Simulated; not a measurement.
# Zn2B3: a trial structure relaxed

Aim: relax Zn2B3 from this start, corundum type (R-3c, No. 167), and see where it ends.

Program: an electronic-structure code. Level of theory: DFT PBE, scalar-relativistic, plane waves, PAW. These are calculated values, not measurements.

## (1) The structure to begin with

Symmetry: R-3c, No. 167, trigonal system. The conventional cell has a = 4.972 Å, b = 4.972 Å, c = 13.574 Å, α = 90.00°, β = 90.00°, γ = 120.00°. Zn (site symmetry 3) has 6 B at 1.94 to 2.06 Å as nearest neighbours. B (site symmetry 2) is surrounded by 4 Zn at 1.94 to 2.06 Å.

Structure file:

```cif
data_structure
_symmetry_space_group_name_H-M 'R-3c:H'
_symmetry_Int_Tables_number 167
_cell_length_a 4.9718
_cell_length_b 4.9718
_cell_length_c 13.5741
_cell_angle_alpha 90.000
_cell_angle_beta 90.000
_cell_angle_gamma 120.000
_cell_volume 290.58
loop_
_atom_site_label
_atom_site_type_symbol
_atom_site_symmetry_multiplicity
_atom_site_Wyckoff_symbol
_atom_site_fract_x
_atom_site_fract_y
_atom_site_fract_z
_atom_site_occupancy
Zn1 Zn 12 c 0.00000 0.00000 0.35218 1
B1 B 18 e 0.30625 0.00000 0.25000 1
```

## (2) A first look at the start

Contents of input.yaml:

```yaml
crystal:
  lattice:
    - [2.4859016717, 1.4352359993, 4.5247143518]
    - [-2.4859016717, 1.4352359993, 4.5247143518]
    - [0.0, -2.8704719987, 4.5247143518]
  atoms:
    - { symbol: Zn, position: [0.85218, 0.85218, 0.85218] }
    - { symbol: Zn, position: [0.64782, 0.64782, 0.64782] }
    - { symbol: Zn, position: [0.14782, 0.14782, 0.14782] }
    - { symbol: Zn, position: [0.35218, 0.35218, 0.35218] }
    - { symbol: B, position: [0.05625, 0.44375, 0.75] }
    - { symbol: B, position: [0.75, 0.05625, 0.44375] }
    - { symbol: B, position: [0.44375, 0.75, 0.05625] }
    - { symbol: B, position: [0.94375, 0.55625, 0.25] }
    - { symbol: B, position: [0.25, 0.94375, 0.55625] }
    - { symbol: B, position: [0.55625, 0.25, 0.94375] }
basis:
  ecutwfc: 420
kpoints:
  mp_grid: { grid: [6, 6, 6] }
hamiltonian:
  xc: pbe
scf:
  occupations: { method: gaussian, width: 0.1 }
  lower_state_search: "off"
output:
  forces: true
  stress: true
  eigenvalues: true
```

Run with:

```console
> dft run input.yaml --threads 1 --pin off --max-ram 2560MiB --backend cpu --events-out ev --progress --plain --runs-dir out
```

Log, cut to the lines that bear on the results:

```text
[...]
SCF converged after 8 iterations
Free energy (F): -14192.737342 eV
[...]
E sigma→0 (E₀):  -14192.726555 eV
Entropy (-TS):   -0.021574 eV (-2.157 meV/atom)
Fermi energy:    11.438822 eV
[...]
--- Forces (eV/Å), atoms counted from 1 ---
  atom   1  Zn    -0.00000000     0.00000000    -0.65940554
  atom   2  Zn    -0.00000000    -0.00000000     0.65940554
  atom   3  Zn     0.00000000    -0.00000000     0.65940554
  atom   4  Zn     0.00000000     0.00000000    -0.65940554
  atom   5  B      0.38629173     0.00000000     0.00000000
  atom   6  B     -0.19314587     0.33453845     0.00000000
  atom   7  B     -0.19314587    -0.33453845    -0.00000000
  atom   8  B     -0.38629173     0.00000000    -0.00000000
[...]
--- Stress (GPa, compression-positive) ---
       47.348779       0.000000      -0.000000
        0.000000      47.348779       0.000000
        0.000000       0.000000      26.196699
  P = ⅓ Tr σ = 40.2981 GPa (402.981 kbar)
--- Band table (eV; the first three rows and the last of 32) ---
[...]
```

It took 14 s on 1 thread of Intel Xeon Platinum 8259CL at 2.50GHz (Skylake/Cascade Lake), shared host; peak memory 0.46 GiB.

Read-out: pressure 40.3 GPa, largest force 0.66 eV/Å, gap on this mesh none (metal). Stress or forces are large, so a loose relaxation on a coarse mesh comes first.

[end of part 1 of 3]
